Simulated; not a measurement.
# Mg3Re: structure types compared, part 2 of 4

Aim: relax 2 candidate structures of Mg3Re by the same steps and rank them by energy.

DFT PBE, scalar-relativistic, plane waves, PAW. The steps go on from the part before.

## (5) Stability test: the unmoved cell on a coarse mesh (candidate A)

Contents of input.yaml:

```yaml
crystal:
  lattice:
    - [0.0, 4.1463144202, 0.0]
    - [0.0, 0.0, 4.1463144202]
    - [8.2926288405, 0.0, 0.0]
  atoms:
    - { symbol: Mg, position: [0.5, 0.5, 0.5] }
    - { symbol: Mg, position: [0.5, 0.5, 1.0] }
    - { symbol: Mg, position: [0.0, 0.5, 0.25] }
    - { symbol: Mg, position: [1.0, 0.5, 0.75] }
    - { symbol: Mg, position: [0.5, 1.0, 0.25] }
    - { symbol: Mg, position: [0.5, 0.0, 0.75] }
    - { symbol: Re, position: [0.0, 0.0, 0.5] }
    - { symbol: Re, position: [1.0, 0.0, 1.0] }
basis:
  ecutwfc: 420
kpoints:
  mp_grid: { grid: [6, 6, 4] }
hamiltonian:
  xc: pbe
scf:
  occupations: { method: gaussian, width: 0.1 }
output:
  forces: true
  stress: true
  eigenvalues: true
```

The run is started by

```console
dft run input.yaml --threads 1 --pin off --max-ram 2560MiB --backend cpu --events-out ev --progress --plain --runs-dir out
```

Output, cut to the lines that bear on the results:

```text
Warning: RAYON_NUM_THREADS=1 ignored (pool sized by the plan → 1); use --threads N
[...]
Pseudopotentials: kind: paw
Pseudopotential: Mg, paw, valence charge 10, recommended cutoff 420 eV (normal), Mg.paw
Pseudopotential: Re, paw, valence charge 15, recommended cutoff 420 eV (normal), Re.paw
Functional definition: PBE
[...]
Crystal: 8 atoms, lattice volume = 142.566 Å³
[...]
  atom   5  Mg     0.00000000     0.00000000     0.00000000
  atom   6  Mg     0.00000000     0.00000000     0.00000000
  atom   7  Re     0.00000000    -0.00000000    -0.00000000
  atom   8  Re     0.00000000    -0.00000000    -0.00000000
[...]
--- Stress (GPa, compression-positive) ---
       -0.054513      -0.000000       0.000000
       -0.000000      -0.021993       0.000000
        0.000000       0.000000      -0.021993
  P = ⅓ Tr σ = -0.0328 GPa (-0.328 kbar)
--- Band table (eV; the first three rows and the last of 30) ---
[...]
```

Run time: 11 s. Hardware: 1 thread of Arm Neoverse V2, shared host; peak memory 0.45 GiB.

The cell is 2 times the relaxed one, so that distortions of longer period can show.

## (6) Rattled and relaxed without symmetry (candidate A)

Atoms are moved at random (σ = 0.05 Å a coordinate) and the cell is strained at random by about 1.5 %.

Contents of input.yaml:

```yaml
crystal:
  lattice:
    - [-0.073315724, 4.2551681197, 0.0127595166]
    - [-0.0879381656, 0.0127595166, 4.1849451241]
    - [8.4496700456, -0.1466314479, -0.1758763312]
  atoms:
    - { symbol: Mg, position: [0.508724565, 0.5127684459, 0.5008227385] }
    - { symbol: Mg, position: [0.5020733349, 0.5264675159, 1.0064390189] }
    - { symbol: Mg, position: [0.0069388482, 0.5221569347, 0.2475984872] }
    - { symbol: Mg, position: [1.0004054935, 0.5078262756, 0.7456524325] }
    - { symbol: Mg, position: [0.4955789045, 0.9797344869, 0.2485864271] }
    - { symbol: Mg, position: [0.4828887496, -0.0306586735, 0.7437489659] }
    - { symbol: Re, position: [0.0133299457, -0.0068773308, 0.494853317] }
    - { symbol: Re, position: [0.9900601586, -0.0114176549, 1.012298613] }
basis:
  ecutwfc: 420
kpoints:
  mp_grid: { grid: [6, 6, 4] }
hamiltonian:
  xc: pbe
scf:
  occupations: { method: gaussian, width: 0.1 }
output:
  forces: true
  stress: true
  eigenvalues: true
relax:
  adjacent_minimum: "off"
  f_tol: 0.015
  max_steps: 120
  cell: { stress_tol: 0.15 }
```

The run is started by

```console
dft run input.yaml --threads 1 --pin off --max-ram 2560MiB --backend cpu --events-out ev --progress --plain --runs-dir out
```

Output:

```text
Warning: RAYON_NUM_THREADS=1 ignored (pool sized by the plan → 1); use --threads N
Engine: dft, aarch64-unknown-linux-gnu
Pseudopotentials: kind: paw
Pseudopotential: Mg, paw, valence charge 10, recommended cutoff 420 eV (normal), Mg.paw
Pseudopotential: Re, paw, valence charge 15, recommended cutoff 420 eV (normal), Re.paw
Functional definition: PBE
  parameter kappa = 0.804
  parameter beta = 0.06672455060314922
  exchange = pbe_x(kappa = kappa, mu = beta*pi^2/3)
  correlation = pbe_c(beta = beta)
Crystal: 8 atoms, lattice volume = 150.357 Å³
Basis set: ecut = 420 eV, 2903 PW (Γ), exchange–correlation on 60×60×120 points (8 copies of the dense FFT grid, shifted against one another)
Bands: 54, of which v1, the nominal top of the filled ones, is band 45 counted from 1 (44 counted from 0)
Symmetry: 1 space group operations
Space group: P1 (ITA 1), of the structure as read, at distance tolerance 5.3e-5 Å
k-points: 76 of 144 (time reversal used)
Non-local potential: Mg, projectors of the file, l = 0: 3, l = 1: 2, l = 2: 1
Non-local potential: Re, projectors of the file, l = 0: 3, l = 1: 2, l = 2: 2, l = 3: 1
PAW form: soft (Blöchl's): semilocal exchange-correlation on the pseudo side does not see the compensation charge
PAW one-centre angular grid: Mg, 110 points (default); XC on 64 Gauss nodes
PAW one-centre angular grid: Re, 590 points (default); XC on 64 Gauss nodes
Initial density: superposition of atomic densities (neutral atoms: chi_scale 0, normalization atom), corrected by the library's trained network
Initial wavefunctions: pseudopotential atomic-orbital guess
Functional: x = pbe(κ = 0.804, μ = 0.2195149727645171), c = pbe(β = 0.06672455060314922)
SCF iter   1: F=—  HF=-33275.007564 eV  |F-HF|=—  |Δ(HF+E_count)|=         —  Δρ=4.01e-3  dr2=4.89e-2  ethr=1.77e-3  ⟨swp⟩=6.3  Hψ=14638  notcnv=0
preconditioner: auto → Kerker (q_TF=auto, 2.505 Å⁻¹)  [metal: Δε(μ)=0.002 eV  Ē_g=4.511 eV  σ=0.100 eV  W_gap=0.01  n_scr=38 (ndim 8)  ℏωp=15.4 eV  f_vac=0.000  D(μ)=9.41/eV (n_scr^D=96)]
SCF iter   2: F=—  HF=-33275.004583 eV  |F-HF|=—  |Δ(HF+E_count)|=   2.98e-3  Δρ=2.06e-3  dr2=1.45e-2  ethr=5.43e-5  ⟨swp⟩=1.5  Hψ=4857  notcnv=0
SCF iter   3: F=—  HF=-33275.003331 eV  |F-HF|=—  |Δ(HF+E_count)|=   1.25e-3  Δρ=3.53e-4  dr2=6.55e-4  ethr=1.61e-5  ⟨swp⟩=2.0  Hψ=4649  notcnv=0
SCF iter   4: F=—  HF=-33275.003252 eV  |F-HF|=—  |Δ(HF+E_count)|=   7.97e-5  Δρ=1.69e-4  dr2=8.45e-5  ethr=7.28e-7  ⟨swp⟩=2.0  Hψ=4496  notcnv=0
SCF iter   5: F=—  HF=-33275.003220 eV  |F-HF|=—  |Δ(HF+E_count)|=   3.16e-5  Δρ=4.40e-5  dr2=4.19e-6  ethr=9.39e-8  ⟨swp⟩=2.0  Hψ=4634  notcnv=0
SCF iter   6: F=—  HF=-33275.003219 eV  |F-HF|=—  |Δ(HF+E_count)|=   5.35e-7  Δρ=1.49e-5  dr2=6.29e-7  ethr=4.66e-9  ⟨swp⟩=2.0  Hψ=4931  notcnv=0
SCF iter   7: F=-33275.003219 eV  HF=-33275.003219 eV  |F-HF|=2.68e-8  |Δ(HF+E_count)|=   9.94e-8  Δρ=4.80e-6  dr2=4.42e-8  ethr=1.11e-10  ⟨swp⟩=8.6  Hψ=17776  notcnv=0
SCF 1 converged in 7 iterations: F = -33275.003219 eV  dr2 = 4.42e-8
relax step   1: F+E_penalty+E_count = -33275.00321936 eV  Δ(F+E_penalty+E_count) = +0.000e0 eV  max|allowed force component| = 1.031e0 eV/Å  Δτ_max = 0.0000 Å  P = -2.866 GPa  Ω = 150.357 Å³  (7 SCF iters, dr2 threshold 1.00e-7 eV, accepted)
Crystal: 8 atoms, lattice volume = 139.155 Å³
Basis set: ecut = 420 eV, 2727 PW (Γ), exchange–correlation on 60×60×120 points (8 copies of the dense FFT grid, shifted against one another)
Initial density: handed on by an earlier stage of this run
Initial wavefunctions: those handed on with the density
iter 1 solved again at ethr=5.79e-4 eV; its pass at ethr=3.10e-3 eV (dr2=5.21e-1 eV) is discarded
SCF iter   1: F=—  HF=-33275.548947 eV  |F-HF|=—  |Δ(HF+E_count)|=         —  Δρ=1.35e-2  dr2=5.26e-1  ethr=5.79e-4  ⟨swp⟩=1.0  Hψ=18550  notcnv=0
preconditioner: auto → Kerker (q_TF=auto, 2.537 Å⁻¹)  [metal: Δε(μ)=0.004 eV  Ē_g=4.837 eV  σ=0.100 eV  W_gap=0.02  n_scr=38 (ndim 8)  ℏωp=16.1 eV  f_vac=0.000  D(μ)=7.86/eV (n_scr^D=74)]
SCF iter   2: F=—  HF=-33275.469885 eV  |F-HF|=—  |Δ(HF+E_count)|=   7.91e-2  Δρ=7.46e-3  dr2=1.80e-1  ethr=5.79e-4  ⟨swp⟩=1.9  Hψ=4208  notcnv=0
SCF iter   3: F=—  HF=-33275.429037 eV  |F-HF|=—  |Δ(HF+E_count)|=   4.08e-2  Δρ=1.14e-3  dr2=4.49e-3  ethr=2.00e-4  ⟨swp⟩=2.0  Hψ=5682  notcnv=0
SCF iter   4: F=—  HF=-33275.428031 eV  |F-HF|=—  |Δ(HF+E_count)|=   1.01e-3  Δρ=4.69e-4  dr2=5.13e-4  ethr=4.99e-6  ⟨swp⟩=2.1  Hψ=5085  notcnv=0
SCF iter   5: F=—  HF=-33275.427777 eV  |F-HF|=—  |Δ(HF+E_count)|=   2.54e-4  Δρ=1.48e-4  dr2=5.88e-5  ethr=5.70e-7  ⟨swp⟩=2.1  Hψ=5080  notcnv=0
SCF iter   6: F=—  HF=-33275.427769 eV  |F-HF|=—  |Δ(HF+E_count)|=   7.82e-6  Δρ=3.63e-5  dr2=2.39e-6  ethr=6.53e-8  ⟨swp⟩=2.1  Hψ=4831  notcnv=0
SCF iter   7: F=-33275.427769 eV  HF=-33275.427769 eV  |F-HF|=2.94e-7  |Δ(HF+E_count)|=   3.81e-7  Δρ=1.27e-5  dr2=3.75e-7  ethr=8.89e-10  ⟨swp⟩=6.6  Hψ=15550  notcnv=0
SCF 2 converged in 7 iterations: F = -33275.427769 eV  dr2 = 3.75e-7
relax step   2: F+E_penalty+E_count = -33275.42776882 eV  Δ(F+E_penalty+E_count) = -4.245e-1 eV  max|allowed force component| = 4.565e-1 eV/Å  Δτ_max = 0.1871 Å  P = +2.090 GPa  Ω = 139.155 Å³  energy of the carried Pulay correction = +1.998e-3 eV  (7 SCF iters, dr2 threshold 8.00e-7 eV, accepted)
Crystal: 8 atoms, lattice volume = 142.638 Å³
Basis set: ecut = 420 eV, 2775 PW (Γ), exchange–correlation on 60×60×120 points (8 copies of the dense FFT grid, shifted against one another)
iter 1 solved again at ethr=3.72e-5 eV; its pass at ethr=3.10e-3 eV (dr2=3.35e-2 eV) is discarded
SCF iter   1: F=—  HF=-33275.488811 eV  |F-HF|=—  |Δ(HF+E_count)|=         —  Δρ=3.47e-3  dr2=3.36e-2  ethr=3.72e-5  ⟨swp⟩=1.1  Hψ=17851  notcnv=0
preconditioner: auto → Kerker (q_TF=auto, 2.527 Å⁻¹)  [metal: Δε(μ)=0.008 eV  Ē_g=4.729 eV  σ=0.100 eV  W_gap=0.05  n_scr=38 (ndim 8)  ℏωp=15.9 eV  f_vac=0.000  D(μ)=8.20/eV (n_scr^D=76)]
SCF iter   2: F=—  HF=-33275.485176 eV  |F-HF|=—  |Δ(HF+E_count)|=   3.63e-3  Δρ=1.83e-3  dr2=9.21e-3  ethr=3.72e-5  ⟨swp⟩=1.0  Hψ=4104  notcnv=0
SCF iter   3: F=—  HF=-33275.483584 eV  |F-HF|=—  |Δ(HF+E_count)|=   1.59e-3  Δρ=3.15e-4  dr2=3.68e-4  ethr=1.02e-5  ⟨swp⟩=2.0  Hψ=4857  notcnv=0
SCF iter   4: F=—  HF=-33275.483342 eV  |F-HF|=—  |Δ(HF+E_count)|=   2.42e-4  Δρ=1.23e-4  dr2=3.19e-5  ethr=4.09e-7  ⟨swp⟩=1.9  Hψ=4560  notcnv=0
SCF iter   5: F=—  HF=-33275.483335 eV  |F-HF|=—  |Δ(HF+E_count)|=   6.51e-6  Δρ=2.72e-5  dr2=1.99e-6  ethr=3.54e-8  ⟨swp⟩=2.0  Hψ=4975  notcnv=0
SCF iter   6: F=-33275.483335 eV  HF=-33275.483335 eV  |F-HF|=6.83e-8  |Δ(HF+E_count)|=   3.52e-7  Δρ=7.49e-6  dr2=1.01e-7  ethr=8.89e-10  ⟨swp⟩=6.2  Hψ=15208  notcnv=0
SCF 3 converged in 6 iterations: F = -33275.483335 eV  dr2 = 1.01e-7
relax step   3: F+E_penalty+E_count = -33275.48333489 eV  Δ(F+E_penalty+E_count) = -5.557e-2 eV  max|allowed force component| = 1.978e-3 eV/Å  Δτ_max = 0.0494 Å  P = -0.080 GPa  Ω = 142.638 Å³  energy of the carried Pulay correction = +1.361e-3 eV  (6 SCF iters, dr2 threshold 8.00e-7 eV, accepted)
Initial wavefunctions: pseudopotential atomic-orbital guess (no wavefunctions were taken with the density)
```

Wall time 2.9 min (1 thread of Arm Neoverse V2, shared host).

The run hit its time limit, so its numbers aren't used.

## (7) Candidate B: Ni3Sn (D0_19) type (P6_3/mmc, No. 194)

The structure is hexagonal, space group P6_3/mmc (No. 194). The conventional cell has a = 5.898 Å, b = 5.898 Å, c = 4.734 Å, α = 90.00°, β = 90.00°, γ = 120.00°. Mg (site symmetry mm2) has 4 Re at 2.91 to 2.95 Å and 8 Mg at 2.92 to 2.96 Å as nearest neighbours. Re (site symmetry -6m2) has 12 Mg at 2.91 to 2.95 Å as nearest neighbours.

```
Mg Re
1.0
     5.89844    0.00000    0.00000
    -2.94922    5.10820    0.00000
     0.00000    0.00000    4.73441
Mg Re
6 2
Direct
  0.83300 0.66600 0.25000
  0.16700 0.83300 0.75000
  0.33400 0.16700 0.25000
  0.16700 0.33400 0.75000
  0.83300 0.16700 0.25000
  0.66600 0.83300 0.75000
  0.33333 0.66667 0.25000
  0.66667 0.33333 0.75000
```

## (8) A first look at the start (candidate B)

Contents of input.yaml:

```yaml
crystal:
  lattice:
    - [5.8984392496, 0.0, 0.0]
    - [-2.9492196248, 5.1081982328, 0.0]
    - [0.0, 0.0, 4.7344075816]
  atoms:
    - { symbol: Mg, position: [0.833, 0.666, 0.25] }
    - { symbol: Mg, position: [0.167, 0.833, 0.75] }
    - { symbol: Mg, position: [0.334, 0.167, 0.25] }
    - { symbol: Mg, position: [0.167, 0.334, 0.75] }
    - { symbol: Mg, position: [0.833, 0.167, 0.25] }
    - { symbol: Mg, position: [0.666, 0.833, 0.75] }
    - { symbol: Re, position: [0.3333333333, 0.6666666667, 0.25] }
    - { symbol: Re, position: [0.6666666667, 0.3333333333, 0.75] }
basis:
  ecutwfc: 420
kpoints:
  mp_grid: { grid: [6, 6, 4] }
hamiltonian:
  xc: pbe
scf:
  occupations: { method: gaussian, width: 0.1 }
  lower_state_search: "off"
output:
  forces: true
  stress: true
  eigenvalues: true
```

The run is started by

```console
dft run input.yaml --threads 1 --pin off --max-ram 2560MiB --backend cpu --events-out ev --progress --plain --runs-dir out
```

Output, cut to the lines that bear on the results:

```text
Warning: RAYON_NUM_THREADS=1 ignored (pool sized by the plan → 1); use --threads N
[...]
Pseudopotentials: kind: paw
Pseudopotential: Mg, paw, valence charge 10, recommended cutoff 420 eV (normal), Mg.paw
Pseudopotential: Re, paw, valence charge 15, recommended cutoff 420 eV (normal), Re.paw
Functional definition: PBE
[...]
Crystal: 8 atoms, lattice volume = 142.650 Å³
[...]
  atom   5  Mg    -0.78852615     0.45525578     0.00000000
  atom   6  Mg    -0.78852615    -0.45525578     0.00000000
  atom   7  Re     0.00000000     0.00000000    -0.00000000
  atom   8  Re     0.00000000    -0.00000000     0.00000000
[...]
--- Stress (GPa, compression-positive) ---
       -0.918660      -0.000000       0.000000
       -0.000000      -0.918660       0.000000
        0.000000       0.000000       2.804862
  P = ⅓ Tr σ = 0.3225 GPa (3.225 kbar)
--- Band table (eV; the first three rows and the last of 21) ---
[...]
```

Wall time 7.2 s (1 thread of Arm Neoverse V2, shared host); peak memory 0.42 GiB.

Read-out: pressure 0.3 GPa, largest force 0.91 eV/Å, gap on this mesh none (metal). Stress or forces are large, so a loose relaxation on a coarse mesh comes first.

[end of part 2 of 4]
